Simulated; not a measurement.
# RaCl2 (CdI2 type): response to moved atoms and strain

Aim: move atoms of RaCl2 (CdI2 type) or strain its cell, and read the forces, the stress and the rise in energy. This structure was made by substitution into a known type, so it needn't be the compound's stable form.

Program: an electronic-structure code. Level of theory: DFT PBE, scalar-relativistic, plane waves, PAW. These are calculated values, not measurements.

8 further runs of the same task are left out: 1 that didn't finish, 7 set aside as unsound or not needed.

**1. Starting point**

The structure is trigonal, space group P-3m1 (No. 164). Conventional cell: a = 4.962 Å, b = 4.962 Å, c = 7.280 Å, α = 90.00°, β = 90.00°, γ = 120.00°. Ra (site symmetry -3m) has 6 Cl at 3.18 Å as nearest neighbours. Around Cl (site symmetry 3m) lie 3 Ra at 3.18 Å.

Structure file:

```cif
data_structure
_symmetry_space_group_name_H-M 'P-3m1'
_symmetry_Int_Tables_number 164
_cell_length_a 4.9617
_cell_length_b 4.9617
_cell_length_c 7.2799
_cell_angle_alpha 90.000
_cell_angle_beta 90.000
_cell_angle_gamma 120.000
_cell_volume 155.21
loop_
_atom_site_label
_atom_site_type_symbol
_atom_site_symmetry_multiplicity
_atom_site_Wyckoff_symbol
_atom_site_fract_x
_atom_site_fract_y
_atom_site_fract_z
_atom_site_occupancy
Ra1 Ra 1 a 0.00000 0.00000 0.00000 1
Cl1 Cl 2 d 0.33333 0.66667 0.18977 1
```

This cell comes from an earlier session at PBE: 51.737 Å³/atom at -0.01 GPa, on a 6×6×4 mesh.

The changes: atom 2 (Cl) moved 0.2 Å along y; atom 2 (Cl) moved 0.12 Å along y; strain e4 = -0.02, atoms carried along; strain e4 = +0.02, atoms carried along; all atoms moved at random (σ = 0.1 Å), cell strained at random (1 %); all atoms moved at random (σ = 0.1 Å), cell strained at random (1 %).

**2. Atom 2 (Cl) moved 0.2 Å along y**

Input file input.yaml:

```yaml
crystal:
  lattice:
    - [4.961713334, 0.0, 0.0]
    - [-2.480856667, 4.2969697936, 0.0]
    - [0.0, 0.0, 7.2799119293]
  atoms:
    - { symbol: Ra, position: [0.0, 0.0, 0.0] }
    - { symbol: Cl, position: [0.3566055472, 0.7132110944, 0.1897681485] }
    - { symbol: Cl, position: [0.6666666667, 0.3333333333, 0.8102318515] }
basis:
  ecutwfc: 600
  ecutrho_ratio: 5
kpoints:
  mp_grid: { grid: [6, 6, 4] }
hamiltonian:
  xc: pbe
scf:
  occupations: { method: gaussian, width: 0.05 }
output:
  forces: true
  stress: true
  eigenvalues: true
```

Output, cut to the lines that bear on the results:

```text
Warning: RAYON_NUM_THREADS=2 ignored (pool sized by the plan → 2); use --threads N
[...]
Pseudopotentials: kind: paw
Pseudopotential: Ra, paw, valence charge 20, recommended cutoff 540 eV (normal), Ra.paw
Pseudopotential: Cl, paw, valence charge 7, recommended cutoff 420 eV (normal), Cl.paw
Functional definition: PBE
[...]
Crystal: 3 atoms, lattice volume = 155.210 Å³
Basis set: ecut = 600 eV, 5177 PW (Γ), exchange–correlation on 90×90×144 points (8 copies of the dense FFT grid, shifted against one another)
Bands: 21, of which v1, the nominal top of the filled ones, is band 17 counted from 1 (16 counted from 0)
Symmetry: 2 space group operations
Space group: Cm (ITA 8), of the structure as read, at distance tolerance 5.4e-5 Å
k-points: 47 of 144 (time reversal used)
[...]
SCF iter   1: F=—  HF=-17527.520680 eV  |F-HF|=—  |Δ(HF+E_count)|=         —  Δρ=4.54e-2  dr2=8.38e0  ethr=3.10e-3  ⟨swp⟩=11.8  Hψ=7361  notcnv=0
[...]
SCF iter   8: F=-17524.391393 eV  HF=-17524.391393 eV  |F-HF|=7.34e-9  |Δ(HF+E_count)|=   1.19e-7  Δρ=6.16e-6  dr2=7.03e-8  ethr=2.94e-10  ⟨swp⟩=9.1  Hψ=7512  notcnv=0
[...]
SCF converged after 8 iterations
Free energy (F): -17524.391393 eV
[...]
E sigma→0 (E₀):  -17524.391393 eV
Fermi energy:    2.431483 eV
[...]
--- Forces (eV/Å), atoms counted from 1 ---
  atom   1  Ra     0.00000000     0.22475238    -0.06892359
  atom   2  Cl     0.00000000    -0.32200181     0.08040225
  atom   3  Cl     0.00000000     0.09729053    -0.01152610
[...]
--- Stress (GPa, compression-positive) ---
        0.522723       0.000000       0.000000
        0.000000      -0.218777      -0.595878
        0.000000      -0.595878       0.093176
  P = ⅓ Tr σ = 0.1324 GPa (1.324 kbar)
--- Band table (eV; the first three rows and the last of 47) ---
  k-point 0: bands = ["-60.8122", "-60.8055", "-60.7968", "-60.7753", "-60.7750", "-26.7842", "-12.2537", "-12.2241", "-8.5129", "-8.4822", "-8.3634", "-1.0337", "-1.0081", "-0.9003", "-0.2004", "-0.1402", "-0.0654", "4.9077", "6.6967", "6.8828", "7.6291"]
[...]
```

It took 15 s on 2 threads of an x86-64 CPU, shared host; peak memory 0.79 GiB.

Result: volume 51.737 Å³/atom, pressure 0.13 GPa, gap on the mesh 4.95 eV.

Forces on the atoms, as numbers:

| atom | x (eV/Å) | y (eV/Å) | z (eV/Å) |
| --- | --- | --- | --- |
| Ra1 | 0.000 | 0.225 | -0.069 |
| Cl2 | 0.000 | -0.322 | 0.080 |
| Cl3 | 0.000 | 0.097 | -0.012 |

**3. Atom 2 (Cl) moved 0.12 Å along y**

input.yaml, as its differences from that of step 2:

```diff
@@ -7,3 +7,3 @@
     - { symbol: Ra, position: [0.0, 0.0, 0.0] }
-    - { symbol: Cl, position: [0.3566055472, 0.7132110944, 0.1897681485] }
+    - { symbol: Cl, position: [0.3472966617, 0.6945933233, 0.1897681485] }
     - { symbol: Cl, position: [0.6666666667, 0.3333333333, 0.8102318515] }
```

Output, cut to the lines that bear on the results:

```text
Warning: RAYON_NUM_THREADS=2 ignored (pool sized by the plan → 2); use --threads N
[...]
[... 4 set-up lines as earlier in the session ...]
[...]
Crystal: 3 atoms, lattice volume = 155.210 Å³
Basis set: ecut = 600 eV, 5177 PW (Γ), exchange–correlation on 90×90×144 points (8 copies of the dense FFT grid, shifted against one another)
Bands: 21, of which v1, the nominal top of the filled ones, is band 17 counted from 1 (16 counted from 0)
[... 2 set-up lines as earlier in the session ...]
k-points: 47 of 144 (time reversal used)
[...]
SCF iter   1: F=—  HF=-17527.538859 eV  |F-HF|=—  |Δ(HF+E_count)|=         —  Δρ=4.54e-2  dr2=8.37e0  ethr=3.10e-3  ⟨swp⟩=12.0  Hψ=7336  notcnv=0
[...]
SCF iter   8: F=-17524.412698 eV  HF=-17524.412698 eV  |F-HF|=8.69e-9  |Δ(HF+E_count)|=   5.00e-8  Δρ=5.53e-6  dr2=6.28e-8  ethr=2.94e-10  ⟨swp⟩=10.6  Hψ=7244  notcnv=0
[...]
SCF converged after 8 iterations
Free energy (F): -17524.412698 eV
[...]
E sigma→0 (E₀):  -17524.412698 eV
Fermi energy:    2.429768 eV
[...]
--- Forces (eV/Å), atoms counted from 1 ---
  atom   1  Ra     0.00000000     0.14911232    -0.02627088
  atom   2  Cl     0.00000000    -0.20774827     0.03418079
  atom   3  Cl     0.00000000     0.05866290    -0.00793344
[...]
--- Stress (GPa, compression-positive) ---
        0.289483       0.000000       0.000000
        0.000000      -0.172539      -0.378866
        0.000000      -0.378866       0.021961
  P = ⅓ Tr σ = 0.0463 GPa (0.463 kbar)
--- Band table (eV; the first three rows and the last of 47) ---
  k-point 0: bands = ["-60.8202", "-60.8124", "-60.8071", "-60.7844", "-60.7840", "-26.7903", "-12.2412", "-12.2254", "-8.5068", "-8.4883", "-8.3739", "-1.0252", "-1.0026", "-0.9152", "-0.1778", "-0.1457", "-0.0817", "4.9130", "6.7288", "6.8379", "7.6554"]
[...]
```

It took 14 s on 2 threads of an x86-64 CPU, shared host; peak memory 0.79 GiB.

Result: volume 51.737 Å³/atom, pressure 0.05 GPa, mesh gap 4.97 eV.

Forces on the atoms, as numbers:

| atom | x (eV/Å) | y (eV/Å) | z (eV/Å) |
| --- | --- | --- | --- |
| Ra1 | 0.000 | 0.149 | -0.026 |
| Cl2 | 0.000 | -0.208 | 0.034 |
| Cl3 | 0.000 | 0.059 | -0.008 |

**4. Strain e4 = -0.02, atoms carried along**

Input file input.yaml:

```yaml
crystal:
  lattice:
    - [4.961713334, 0.0, 0.0]
    - [-2.480856667, 4.2969697936, -0.0429696979]
    - [0.0, -0.0727991193, 7.2799119293]
  atoms:
    - { symbol: Ra, position: [0.0, 0.0, 0.0] }
    - { symbol: Cl, position: [0.3333333333, 0.6666666667, 0.1897681485] }
    - { symbol: Cl, position: [0.6666666667, 0.3333333333, 0.8102318515] }
basis:
  ecutwfc: 600
  ecutrho_ratio: 5
kpoints:
  mp_grid: { grid: [6, 6, 4] }
hamiltonian:
  xc: pbe
scf:
  occupations: { method: gaussian, width: 0.05 }
output:
  forces: true
  stress: true
  eigenvalues: true
```

Output, cut to the lines that bear on the results:

```text
Warning: RAYON_NUM_THREADS=2 ignored (pool sized by the plan → 2); use --threads N
[...]
[... 4 set-up lines as earlier in the session ...]
[...]
Crystal: 3 atoms, lattice volume = 155.195 Å³
Basis set: ecut = 600 eV, 5187 PW (Γ), exchange–correlation on 90×90×144 points (8 copies of the dense FFT grid, shifted against one another)
Bands: 21, of which v1, the nominal top of the filled ones, is band 17 counted from 1 (16 counted from 0)
Symmetry: 4 space group operations
Space group: C2/m (ITA 12), of the structure as read, at distance tolerance 5.4e-5 Å
k-points: 47 of 144
[...]
SCF iter   1: F=—  HF=-17527.542910 eV  |F-HF|=—  |Δ(HF+E_count)|=         —  Δρ=4.53e-2  dr2=8.34e0  ethr=3.10e-3  ⟨swp⟩=12.2  Hψ=7375  notcnv=0
[...]
SCF iter   8: F=-17524.423796 eV  HF=-17524.423796 eV  |F-HF|=3.43e-9  |Δ(HF+E_count)|=   2.79e-9  Δρ=5.00e-6  dr2=5.34e-8  ethr=2.94e-10  ⟨swp⟩=10.9  Hψ=7319  notcnv=0
[...]
SCF converged after 8 iterations
Free energy (F): -17524.423796 eV
[...]
E sigma→0 (E₀):  -17524.423796 eV
Fermi energy:    2.429823 eV
[...]
--- Forces (eV/Å), atoms counted from 1 ---
  atom   1  Ra     0.00000000     0.00000000     0.00000000
  atom   2  Cl     0.00000000     0.06874313     0.00773507
  atom   3  Cl    -0.00000000    -0.06874313    -0.00773507
[...]
--- Stress (GPa, compression-positive) ---
       -0.113846       0.000000       0.000000
        0.000000       0.134389       0.192059
        0.000000       0.192059      -0.018271
  P = ⅓ Tr σ = 0.0008 GPa (0.008 kbar)
--- Band table (eV; the first three rows and the last of 47) ---
  k-point 0: bands = ["-60.8238", "-60.8148", "-60.8123", "-60.7885", "-60.7880", "-26.7928", "-12.2354", "-12.2229", "-8.5015", "-8.4927", "-8.3786", "-1.0187", "-1.0027", "-0.9200", "-0.1592", "-0.1523", "-0.0889", "4.9161", "6.7557", "6.8047", "7.6679"]
[...]
```

Wall time 10 s (2 threads of an x86-64 CPU, shared host); peak memory 0.84 GiB.

In short: volume 51.732 Å³/atom, pressure 0.00 GPa, gap on the mesh 4.97 eV.

Forces on the atoms, as numbers:

| atom | x (eV/Å) | y (eV/Å) | z (eV/Å) |
| --- | --- | --- | --- |
| Cl2 | 0.000 | 0.069 | 0.008 |
| Cl3 | 0.000 | -0.069 | -0.008 |

**5. Strain e4 = +0.02, atoms carried along**

input.yaml, as its differences from that of step 4:

```diff
@@ -3,4 +3,4 @@
     - [4.961713334, 0.0, 0.0]
-    - [-2.480856667, 4.2969697936, -0.0429696979]
-    - [0.0, -0.0727991193, 7.2799119293]
+    - [-2.480856667, 4.2969697936, 0.0429696979]
+    - [0.0, 0.0727991193, 7.2799119293]
   atoms:
```

Output, cut to the lines that bear on the results:

```text
Warning: RAYON_NUM_THREADS=2 ignored (pool sized by the plan → 2); use --threads N
[...]
[... 4 set-up lines as earlier in the session ...]
[...]
Crystal: 3 atoms, lattice volume = 155.195 Å³
Basis set: ecut = 600 eV, 5187 PW (Γ), exchange–correlation on 90×90×144 points (8 copies of the dense FFT grid, shifted against one another)
Bands: 21, of which v1, the nominal top of the filled ones, is band 17 counted from 1 (16 counted from 0)
[... 2 set-up lines as earlier in the session ...]
k-points: 47 of 144
[...]
SCF iter   1: F=—  HF=-17527.543077 eV  |F-HF|=—  |Δ(HF+E_count)|=         —  Δρ=4.53e-2  dr2=8.34e0  ethr=3.10e-3  ⟨swp⟩=12.1  Hψ=7369  notcnv=0
[...]
SCF iter   8: F=-17524.423844 eV  HF=-17524.423844 eV  |F-HF|=3.31e-9  |Δ(HF+E_count)|=   8.22e-9  Δρ=5.01e-6  dr2=5.37e-8  ethr=2.94e-10  ⟨swp⟩=11.0  Hψ=7301  notcnv=0
[...]
SCF converged after 8 iterations
Free energy (F): -17524.423844 eV
[...]
E sigma→0 (E₀):  -17524.423844 eV
Fermi energy:    2.428703 eV
[...]
--- Forces (eV/Å), atoms counted from 1 ---
  atom   1  Ra     0.00000000     0.00000000     0.00000000
  atom   2  Cl     0.00000000    -0.06588299     0.00773249
  atom   3  Cl    -0.00000000     0.06588299    -0.00773249
[...]
--- Stress (GPa, compression-positive) ---
        0.126322       0.000000       0.000000
        0.000000      -0.106242      -0.185744
        0.000000      -0.185744      -0.018239
  P = ⅓ Tr σ = 0.0006 GPa (0.006 kbar)
--- Band table (eV; the first three rows and the last of 47) ---
  k-point 0: bands = ["-60.8238", "-60.8148", "-60.8124", "-60.7884", "-60.7881", "-26.7928", "-12.2354", "-12.2228", "-8.5013", "-8.4929", "-8.3786", "-1.0174", "-1.0044", "-0.9196", "-0.1630", "-0.1477", "-0.0896", "4.9161", "6.7559", "6.8044", "7.6677"]
[...]
```

Wall time 9.8 s (2 threads of an x86-64 CPU, shared host); peak memory 0.84 GiB.

Result: volume 51.732 Å³/atom, pressure 0.00 GPa, mesh gap 4.98 eV.

Forces on the atoms, as numbers:

| atom | x (eV/Å) | y (eV/Å) | z (eV/Å) |
| --- | --- | --- | --- |
| Cl2 | 0.000 | -0.066 | 0.008 |
| Cl3 | 0.000 | 0.066 | -0.008 |

**6. All atoms moved at random (σ = 0.1 Å), cell strained at random (1 %)**

Input file input.yaml:

```yaml
crystal:
  lattice:
    - [4.9862143169, -0.026576798, -0.0238412521]
    - [-2.5161233406, 4.3282878348, -0.0060223375]
    - [-0.0349802989, -0.0303989092, 7.2812031477]
  atoms:
    - { symbol: Ra, position: [0.0022780932, 0.0128370136, 0.0137005307] }
    - { symbol: Cl, position: [0.311069974, 0.6357828584, 0.1911223933] }
    - { symbol: Cl, position: [0.6866519328, 0.3513801279, 0.795177076] }
basis:
  ecutwfc: 600
  ecutrho_ratio: 5
kpoints:
  mp_grid: { grid: [6, 6, 4] }
hamiltonian:
  xc: pbe
scf:
  occupations: { method: gaussian, width: 0.05 }
output:
  forces: true
  stress: true
  eigenvalues: true
```

Output, cut to the lines that bear on the results:

```text
Warning: RAYON_NUM_THREADS=2 ignored (pool sized by the plan → 2); use --threads N
[...]
[... 4 set-up lines as earlier in the session ...]
[...]
Crystal: 3 atoms, lattice volume = 156.648 Å³
Basis set: ecut = 600 eV, 5221 PW (Γ), exchange–correlation on 90×90×144 points (8 copies of the dense FFT grid, shifted against one another)
Bands: 21, of which v1, the nominal top of the filled ones, is band 17 counted from 1 (16 counted from 0)
Symmetry: 1 space group operations
Space group: P1 (ITA 1), of the structure as read, at distance tolerance 5.4e-5 Å
k-points: 76 of 144 (time reversal used)
[...]
SCF iter   1: F=—  HF=-17527.449888 eV  |F-HF|=—  |Δ(HF+E_count)|=         —  Δρ=4.56e-2  dr2=8.58e0  ethr=3.10e-3  ⟨swp⟩=11.8  Hψ=12026  notcnv=0
[...]
SCF iter   9: F=-17524.321662 eV  HF=-17524.321662 eV  |F-HF|=1.88e-9  |Δ(HF+E_count)|=   6.69e-8  Δρ=1.54e-6  dr2=5.92e-9  ethr=2.94e-10  ⟨swp⟩=10.6  Hψ=11857  notcnv=0
[...]
SCF converged after 9 iterations
Free energy (F): -17524.321662 eV
[...]
E sigma→0 (E₀):  -17524.321662 eV
Fermi energy:    2.394226 eV
[...]
--- Forces (eV/Å), atoms counted from 1 ---
  atom   1  Ra     0.04172476    -0.44163162    -0.51555514
  atom   2  Cl     0.05510138     0.56362690     0.16529353
  atom   3  Cl    -0.09682223    -0.12198022     0.35034749
[...]
--- Stress (GPa, compression-positive) ---
       -0.943987      -0.012597       0.230166
       -0.012597       0.336147       0.938876
        0.230166       0.938876      -0.429379
  P = ⅓ Tr σ = -0.3457 GPa (-3.457 kbar)
--- Band table (eV; the first three rows and the last of 76) ---
  k-point 0: bands = ["-61.0140", "-61.0087", "-60.9967", "-60.9806", "-60.9774", "-26.9740", "-12.5214", "-11.9763", "-8.6876", "-8.6465", "-8.5419", "-1.0779", "-1.0479", "-0.9766", "-0.1392", "-0.1213", "-0.0121", "4.7887", "6.5528", "6.8131", "7.2076"]
[...]
```

It took 24 s on 2 threads of an x86-64 CPU, shared host; peak memory 0.89 GiB.

This gives: volume 52.216 Å³/atom, pressure -0.35 GPa, gap on the mesh 4.79 eV.

Forces on the atoms, as numbers:

| atom | x (eV/Å) | y (eV/Å) | z (eV/Å) |
| --- | --- | --- | --- |
| Ra1 | 0.042 | -0.442 | -0.516 |
| Cl2 | 0.055 | 0.564 | 0.165 |
| Cl3 | -0.097 | -0.122 | 0.350 |

**7. All atoms moved at random (σ = 0.1 Å), cell strained at random (1 %)**

Input file input.yaml:

```yaml
crystal:
  lattice:
    - [4.9159519302, -0.0404937615, 0.0111122628]
    - [-2.4930445912, 4.2620093934, 0.0122922355]
    - [0.0163041049, 0.0302386439, 7.3559459211]
  atoms:
    - { symbol: Ra, position: [0.0334297517, 0.0353048475, -0.0134124135] }
    - { symbol: Cl, position: [0.2974468307, 0.6304258762, 0.1878847002] }
    - { symbol: Cl, position: [0.6691234176, 0.3342692763, 0.8255277133] }
basis:
  ecutwfc: 600
  ecutrho_ratio: 5
kpoints:
  mp_grid: { grid: [6, 6, 4] }
hamiltonian:
  xc: pbe
scf:
  occupations: { method: gaussian, width: 0.05 }
output:
  forces: true
  stress: true
  eigenvalues: true
```

Output, cut to the lines that bear on the results:

```text
Warning: RAYON_NUM_THREADS=2 ignored (pool sized by the plan → 2); use --threads N
[...]
[... 4 set-up lines as earlier in the session ...]
[...]
Crystal: 3 atoms, lattice volume = 153.375 Å³
Basis set: ecut = 600 eV, 5101 PW (Γ), exchange–correlation on 90×90×144 points (8 copies of the dense FFT grid, shifted against one another)
Bands: 21, of which v1, the nominal top of the filled ones, is band 17 counted from 1 (16 counted from 0)
[... 2 set-up lines as earlier in the session ...]
k-points: 76 of 144 (time reversal used)
[...]
SCF iter   1: F=—  HF=-17527.461394 eV  |F-HF|=—  |Δ(HF+E_count)|=         —  Δρ=4.59e-2  dr2=8.50e0  ethr=3.10e-3  ⟨swp⟩=12.8  Hψ=12533  notcnv=0
[...]
SCF iter   9: F=-17524.244179 eV  HF=-17524.244179 eV  |F-HF|=4.40e-9  |Δ(HF+E_count)|=   4.67e-8  Δρ=1.84e-6  dr2=6.31e-9  ethr=2.94e-10  ⟨swp⟩=10.7  Hψ=11382  notcnv=0
[...]
SCF converged after 9 iterations
Free energy (F): -17524.244179 eV
[...]
E sigma→0 (E₀):  -17524.244179 eV
Fermi energy:    2.534582 eV
[...]
--- Forces (eV/Å), atoms counted from 1 ---
  atom   1  Ra    -0.39706142    -0.89755847     0.33533615
  atom   2  Cl     0.08811686     0.60756573     0.17750163
  atom   3  Cl     0.30895193     0.29001575    -0.51296685
[...]
--- Stress (GPa, compression-positive) ---
        1.691961       0.380277      -0.244380
        0.380277       1.874956       0.593136
       -0.244380       0.593136       0.852243
  P = ⅓ Tr σ = 1.4731 GPa (14.731 kbar)
--- Band table (eV; the first three rows and the last of 76) ---
  k-point 0: bands = ["-60.5262", "-60.5179", "-60.5129", "-60.4893", "-60.4878", "-26.5391", "-12.5100", "-12.0729", "-8.3361", "-8.2938", "-8.1211", "-1.1457", "-1.0723", "-0.9702", "-0.1033", "-0.0844", "-0.0265", "5.0317", "6.8934", "7.0483", "7.6918"]
[...]
```

Run time: 23 s. Hardware: 2 threads of an x86-64 CPU, shared host; peak memory 0.88 GiB.

Read off: volume 51.125 Å³/atom, pressure 1.47 GPa, gap on the mesh 4.99 eV.

Forces on the atoms, as numbers:

| atom | x (eV/Å) | y (eV/Å) | z (eV/Å) |
| --- | --- | --- | --- |
| Ra1 | -0.397 | -0.898 | 0.335 |
| Cl2 | 0.088 | 0.608 | 0.178 |
| Cl3 | 0.309 | 0.290 | -0.513 |

**8. Results**

| change | change of free energy (meV/atom) | largest force (eV/Å) | largest change of stress (GPa) |
| --- | --- | --- | --- |
| atom 2 (Cl) moved 0.2 Å along y | 11.42 | 0.332 | 0.60 |
| atom 2 (Cl) moved 0.12 Å along y | 4.32 | 0.211 | 0.38 |
| strain e4 = -0.02, atoms carried along | 0.62 | 0.069 | 0.19 |
| strain e4 = +0.02, atoms carried along | 0.60 | 0.066 | 0.19 |
| all atoms moved at random (σ = 0.1 Å), cell strained at random (1 %) | 34.66 | 0.680 | 0.95 |
| all atoms moved at random (σ = 0.1 Å), cell strained at random (1 %) | 60.49 | 1.037 | 1.87 |

Moving atom 2 by 0.20 Å meets a restoring force of 0.322 eV/Å along the move, a force constant of about 1.6 eV/Å². Moving atom 2 by 0.12 Å meets a restoring force of 0.208 eV/Å along the move, a force constant of about 1.7 eV/Å². The strain e4 = -0.02 changes that stress component by +0.19 GPa (compression positive), a ratio of 10 GPa; that is a secant over a finite strain with the atoms carried along, not the elastic constant. The strain e4 = +0.02 changes that stress component by -0.19 GPa (compression positive), a ratio of 9 GPa; that is a secant over a finite strain with the atoms carried along, not the elastic constant. No change lowers the energy by more than 0.5 meV/atom; other distortions weren't tried. Spin–orbit coupling is left out, though the cell holds Ra; in elements this heavy it can shift levels and gaps by tenths of an eV. No dispersion term is included, so distances between weakly bound layers or units are the least certain numbers.

The gaps are Kohn-Sham values of a semilocal functional, not quasiparticle or optical gaps. Such gaps usually fall short of the measured ones.

Hardware for the timed runs behind this: 2 threads of Arm Neoverse N1. The machines were shared with other jobs. The program was a development build.
